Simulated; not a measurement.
# NiN2: a trial structure relaxed

Aim: relax NiN2 from this start, ZrH2 type (I4/mmm, No. 139), and see where it ends.


Method: DFT PBE, scalar-relativistic, plane waves, PAW.

1 further run of the same task is left out (it didn't finish).

## Step 1: The system as given

The structure is tetragonal, space group I4/mmm (No. 139). Conventional cell: a = 3.321 Å, b = 3.321 Å, c = 4.197 Å, α = 90.00°, β = 90.00°, γ = 90.00°. Ni (site symmetry 4/mmm) has 8 N at 1.96 Å as nearest neighbours. Around N (site symmetry -4m2) lie 4 Ni at 1.96 Å.

Structure file:

```xyz
3
Lattice="-1.6603 1.6603 2.0985 1.6603 -1.6603 2.0985 1.6603 1.6603 -2.0985" Properties=species:S:1:pos:R:3 pbc="T T T"
Ni    0.0000    0.0000    0.0000
N     0.0000    1.6603    1.0493
N     1.6603    0.0000    1.0493
```

## Step 2: A first look at the start

Contents of input.yaml:

```yaml
crystal:
  lattice:
    - [-1.6603235062, 1.6603235062, 2.0985168407]
    - [1.6603235062, -1.6603235062, 2.0985168407]
    - [1.6603235062, 1.6603235062, -2.0985168407]
  atoms:
    - { symbol: Ni, position: [0.0, 0.0, 0.0], spin: 2.0 }
    - { symbol: "N", position: [0.75, 0.25, 0.5] }
    - { symbol: "N", position: [0.25, 0.75, 0.5] }
basis:
  ecutwfc: 420
kpoints:
  mp_grid: { grid: [8, 8, 8] }
hamiltonian:
  xc: pbe
scf:
  occupations: { method: gaussian, width: 0.1 }
  lower_state_search: "off"
output:
  forces: true
  stress: true
  eigenvalues: true
  populations: true
magnetization:
  spin_polarized: true
```

Run with:

```bash
$ dft run input.yaml --threads 1 --pin off --max-ram 2560MiB --backend cpu --events-out ev --progress --plain --runs-dir out
```

Output, shortened:

```text
Warning: RAYON_NUM_THREADS=1 ignored (pool sized by the plan → 1); use --threads N
[...]
Pseudopotentials: kind: paw
Pseudopotential: Ni, paw, valence charge 18, recommended cutoff 420 eV (normal), Ni.paw
Pseudopotential: N, paw, valence charge 5, recommended cutoff 420 eV (normal), N.paw
Functional definition: PBE
[...]
Crystal: 3 atoms, lattice volume = 23.140 Å³
Basis set: ecut = 420 eV, 475 PW (Γ), exchange–correlation on 48×48×48 points (8 copies of the dense FFT grid, shifted against one another)
Bands: 19, of which v1, the nominal top of the filled ones, is band 14 counted from 1 (13 counted from 0)
Symmetry: 16 space group operations
Space group: I4/mmm (ITA 139), of the structure as read, at distance tolerance 2.8e-5 Å
Magnetic group: BNS 139.531 (UNI 1191), of the structure as read, at distance tolerance 2.8e-5 Å
k-points: 59 of 512
[...]
WARN: the starting moments were not kept: the SCF closed with an absolute magnetisation of 4.0e-6 μB, where they sum to 2 μB in size (1 site). That is at most 0.1 of that sum. Measured as dr2_m measures the in/out step, that magnetisation stands 9.9e-12 eV from none, at or under the [...]
Entropy (-TS):   -0.006449 eV (-2.150 meV/atom)
Fermi energy:    14.896697 eV
[...]
--- Forces (eV/Å), atoms counted from 1 ---
  atom   1  Ni    -0.00000000     0.00000000    -0.00000000
  atom   2  N      0.00000000    -0.00000000     0.00000000
  atom   3  N     -0.00000000    -0.00000000     0.00000000
[...]
--- Stress (GPa, compression-positive) ---
       25.769126       0.000000      -0.000000
        0.000000      25.769126       0.000000
        0.000000      -0.000000      28.335799
  P = ⅓ Tr σ = 26.6247 GPa (266.247 kbar)
--- Band table (eV; the first three rows and the last of 118) ---
  k-point 0 ↑: bands = ["-90.0391", "-50.4498", "-50.4498", "-50.3257", "-4.4456", "4.5193", "7.1894", "7.8887", "7.8887", "11.5302", "11.9078", "14.2025", "14.2025", "15.5441", "16.6271", "16.6271", "16.9609", "25.3629", "26.2179"]
[...]
--- Löwdin populations: 3 sites ---
  site symbol       q [e]    m [muB]
     0     Ni     16.8847    -0.0000
     1      N      5.5047     0.0000
     2      N      5.5047     0.0000
  spilling = 0.003781 (of n_electrons = 28.000000)
```

Wall time 6.5 s (1 thread of Arm Neoverse V1, shared host); peak memory 0.31 GiB.

By site:

| atom | Löwdin electrons |
| --- | --- |
| Ni1 | 16.88 |
| N2 | 5.50 |
| N3 | 5.50 |

From the probe: pressure 26.6 GPa, largest force 0.00 eV/Å, gap on this mesh none (metal). With stress or forces this large, a rough relaxation on a coarse mesh goes ahead of the careful one.

(Continued in part 2 of 3.)
